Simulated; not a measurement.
Working through vertical spin-state energies of C3H7ClSi, SMILES [SiH3]C1CC1Cl

With the DFT code, driven from Python.

Typed at the interpreter:
```pycon
>>> import dft as az
>>> GEOMETRY = '''
... Si   -0.86100   -0.88270    1.19870
... C     0.33180    0.28810    0.37350
... C     0.99730   -0.14840   -0.90170
... C     0.04070    0.92020   -0.94640
... Cl    0.43620    2.55310   -1.28160
... H    -1.87160   -0.03000    1.98950
... H    -1.63390   -1.58570    0.15270
... H    -0.18060   -1.79110    2.06440
... H     0.91150    0.90100    1.11940
... H     2.06600    0.15090   -1.00420
... H     0.78900   -1.11190   -1.31070
... H    -0.94850    0.68140   -1.41950
... '''
>>> mol = az.Crystal.molecule()
>>> for line in GEOMETRY.strip().splitlines():
...     symbol, *xyz = line.split()
...     mol = mol.atom(symbol, [float(v) for v in xyz])
...
>>> base = mol.calculation()
>>> base = base.basis(gaussian='cc-pVDZ')
>>> base = base.functional('r2scan', dispersion='d4')
>>> found = {}
>>> for unpaired in [0, 2, 4]:
...     rep = base.spin('collinear', total=unpaired).run(threads=1).report
...     s = unpaired / 2
...     found[unpaired] = rep['free_energy_ev']
...     print(f'2S+1 = {unpaired + 1}: E = {found[unpaired]:.5f} eV, <S^2> = {abs(rep["mean_field"]["state"]["spin_squared"]):.3f} (pure state {s * (s + 1):.2f})')
...
2S+1 = 1: E = -23620.86435 eV, <S^2> = 0.000 (pure state 0.00)
2S+1 = 3: E = -23614.46999 eV, <S^2> = 2.005 (pure state 2.00)
2S+1 = 5: E = -23607.27646 eV, <S^2> = 6.012 (pure state 6.00)
>>> lowest = min(found, key=found.get)
>>> for unpaired, e in found.items():
...     print(f'multiplicity {unpaired + 1}: {23.060548 * (e - found[lowest]):.1f} kcal/mol above the lowest')
...
multiplicity 1: 0.0 kcal/mol above the lowest
multiplicity 3: 147.5 kcal/mol above the lowest
multiplicity 5: 313.3 kcal/mol above the lowest
```

In order: multiplicity 1 (+0.00 eV), multiplicity 3 (+6.39 eV) and multiplicity 5 (+13.59 eV), all at the one geometry.

Total energies depend on the basis set; only differences at equal settings carry meaning. The geometry is a force-field or estimated start, not a minimum of this method, and the basis set is short of its limit. All parts are taken at fixed geometry, without zero-point energy. It ran for 2.8 min on 1 thread of Intel(R) Xeon(R) Platinum 8259CL CPU @ 2.50GHz (Skylake/Cascade Lake), with other jobs on the host, peak memory 0.47 GiB.
